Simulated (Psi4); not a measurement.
**CHFNSi (SMILES N#C[SiH]F): UMP2/aug-cc-pVDZ (sweep point 8)**

Aim: the vertical ionisation energy of CHFNSi at UMP2/aug-cc-pVDZ (sweep point 8), from 2 runs. 

Program for the calculation: Psi4 1.11.

2 further runs of the same task are left out: 2 set aside as unsound or not needed.

## 1. The structure to begin with

The species is CHFNSi (5 atoms), meant as a doublet with charge 0. SMILES: `N#C[SiH]F`. The coordinates come from a PBE0-D4/def2-TZVP relaxation.

Bond lengths: N1–C2 1.154 Å, C2–Si3 1.837 Å, Si3–F4 1.591 Å, Si3–H5 1.482 Å. Angles: N1–C2–Si3 173.9°, C2–Si3–F4 108.1°, C2–Si3–H5 109.3°, F4–Si3–H5 109.8°.

## 2. The energy at UMP2/aug-cc-pVDZ (sweep point 8)

The input, input.dat:

```
memory 1.6 GB

molecule {
  0 2
  N      1.347400    -1.164000     1.391300
  C      0.713800    -0.590000     0.616200
  Si    -0.146100     0.297600    -0.743500
  F     -1.590300    -0.347100    -0.917700
  H     -0.274900     1.730000    -0.387600
  symmetry c1
}

set {
  reference       uhf
  puream          true
  scf_type        pk
  num_frozen_docc 8
  mp2_type        conv
  maxiter         150
}

result, w = energy('mp2/aug-cc-pVDZ', return_wfn=True)
```

Launch:

```sh
$ psi4 -i input.dat -o output.dat -n 1
```

output.dat:

```text
[...]
  Running in c1 symmetry.
[...]
  Nuclear repulsion =  130.764801251187777
[...]
  Multiplicity = 2
[...]
  Nalpha       = 19
  Nbeta        = 18
[...]
    Number of basis functions: 105
[...]
   @UHF iter   1:  -481.16009649072805   -1.12591e+00   4.49638e-03 DIIS/ADIIS
[...]
   @UHF iter  22:  -481.30973842008405   -7.38964e-12   7.36000e-09 DIIS
[...]
   @S^2 Observed:                7.946616057E-01
[...]
    Orbital Energies [Eh]
    ---------------------
    Alpha Occupied:
       1A    -68.900212     2A    -26.336191     3A    -15.620834
       4A    -11.278579     5A     -6.241232     6A     -4.352408
       7A     -4.345395     8A     -4.343833     9A     -1.632885
      10A     -1.254218    11A     -0.847520    12A     -0.736603
      13A     -0.708419    14A     -0.696675    15A     -0.613302
      16A     -0.562116    17A     -0.520309    18A     -0.504105
      19A     -0.393309
    Alpha Virtual:
      20A      0.034967    21A      0.041612    22A      0.051205
      23A      0.055587    24A      0.082786    25A      0.092610
[...]
  @UHF Final Energy:  -481.30973842008405
   => Energetics <=
    Nuclear Repulsion Energy =            130.7648012511877766
    One-Electron Energy =                -924.9820093075175009
    Two-Electron Energy =                 312.9074696362456507
    Total Energy =                       -481.3097384200840452
  UHF NO Occupations:
  HONO-2 :   17  A 1.9949055
  HONO-1 :   18  A 1.9842444
[...]
 Multipole Moments:
 ------------------------------------------------------------------------------------
     Multipole            Electronic (a.u.)      Nuclear  (a.u.)        Total (a.u.)
 ------------------------------------------------------------------------------------
 L = 1.  Multiply by 2.5417464519 to convert [e a0] to [Debye]
 Dipole X            :         -1.4262330            1.2366637           -0.1895693
 Dipole Y            :         -1.0710823            1.9626300            0.8915476
 Dipole Z            :         -1.3371600            0.4841691           -0.8529909
 Magnitude           :                                                    1.2483538
[...]
	SCS-MP2 Total Energy (a.u.)        :  -481.85721287915754
	SOS-MP2 Total Energy (a.u.)        :  -481.80753715932411
	SCSN-MP2 Total Energy (a.u.)       :  -481.57202622080456
[...]
	SOS-PI-MP2 Total Energy (a.u.)     :  -481.89050361586413
[...]
	MP2 Total Energy (a.u.)            :  -481.87359786228444
[...]
```

Run time: 13 s. Hardware: 1 thread of Intel Xeon Platinum 8488C (Sapphire Rapids), shared host; peak memory 0.69 GiB.

## 3. The singlet cation, same level

The input, calc.inp:

```
memory 1600 MB

molecule {
  1 1
  N      1.347400    -1.164000     1.391300
  C      0.713800    -0.590000     0.616200
  Si    -0.146100     0.297600    -0.743500
  F     -1.590300    -0.347100    -0.917700
  H     -0.274900     1.730000    -0.387600
  symmetry c1
}

set puream true
set scf_type pk
set num_frozen_docc 8
set mp2_type conv

energy('mp2/aug-cc-pVDZ')
print_variables()
```

Launch:

```sh
$ psi4 calc.inp calc.out -n 1
```

calc.out:

```text
[...]
  Running in c1 symmetry.
[...]
  Nuclear repulsion =  130.764801251187777
[...]
  Multiplicity = 1
[...]
  Nalpha       = 18
  Nbeta        = 18
[...]
    Number of basis functions: 105
[...]
   @RHF iter   1:  -480.81899483614734   -7.84812e-01   4.48126e-03 DIIS/ADIIS
[...]
   @RHF iter  14:  -480.94938525900426   -2.50111e-12   3.85794e-09 DIIS
[...]
    Orbital Energies [Eh]
    ---------------------
    Doubly Occupied:
       1A    -69.236786     2A    -26.591496     3A    -15.854649
       4A    -11.505937     5A     -6.567295     6A     -4.674575
       7A     -4.672763     8A     -4.671446     9A     -1.874357
      10A     -1.463797    11A     -1.084409    12A     -0.972198
      13A     -0.942416    14A     -0.930519    15A     -0.841264
      16A     -0.783359    17A     -0.713050    18A     -0.709812
[...]
  @RHF Final Energy:  -480.94938525900426
   => Energetics <=
    Nuclear Repulsion Energy =            130.7648012511877766
    One-Electron Energy =                -915.2481148767823242
    Two-Electron Energy =                 303.5339283665902599
    Total Energy =                       -480.9493852590042593
[...]
 Multipole Moments:
 ------------------------------------------------------------------------------------
     Multipole            Electronic (a.u.)      Nuclear  (a.u.)        Total (a.u.)
 ------------------------------------------------------------------------------------
 L = 1.  Multiply by 2.5417464519 to convert [e a0] to [Debye]
 Dipole X            :         -0.8287938            1.2366637            0.4078699
 Dipole Y            :         -0.3857483            1.9626300            1.5768817
 Dipole Z            :         -2.2374947            0.4841691           -1.7533256
 Magnitude           :                                                    2.3931285
[...]
	SCS-MP2 Total Energy (a.u.)        :  -481.50733912138730
	SOS-MP2 Total Energy (a.u.)        :  -481.45765342681341
	SCSN-MP2 Total Energy (a.u.)       :  -481.21172572635470
[...]
	SOS-PI-MP2 Total Energy (a.u.)     :  -481.54236478811498
[...]
	MP2 Total Energy (a.u.)            :  -481.52199914923375
[...]
```

Run time: 11 s. Hardware: 1 thread of Intel Xeon Platinum 8488C (Sapphire Rapids), shared host; peak memory 0.68 GiB.

## 4. Summary of results

At UMP2/aug-cc-pVDZ (sweep point 8), 8 core orbitals frozen:

| quantity | value |
| --- | --- |
| doublet CHFNSi: total energy | -481.87360 Eh |
| doublet CHFNSi: HOMO energy (Hartree–Fock orbitals) (highest over α and β) | -10.70 eV |
| doublet CHFNSi: LUMO energy (Hartree–Fock orbitals) (lowest over α and β) | -0.01 eV |
| doublet CHFNSi: correlation energy (8 core orbitals frozen) | -563.9 mEh |
| doublet CHFNSi: ⟨S²⟩ of the reference determinant | 0.795 |
| singlet cation: total energy | -481.52200 Eh |
| singlet cation: HOMO energy (Hartree–Fock orbitals) | -19.31 eV |
| singlet cation: LUMO energy (Hartree–Fock orbitals) | -8.85 eV |
| singlet cation: HOMO–LUMO gap (Hartree–Fock orbitals) | 10.46 eV |
| singlet cation: correlation energy (8 core orbitals frozen) | -572.6 mEh |
| vertical ionisation energy (to the singlet cation) | 9.567 eV |

The vertical ionisation energy comes to 9.57 eV (221 kcal/mol). Only the singlet of the ionised species was computed; a triplet could lie lower.
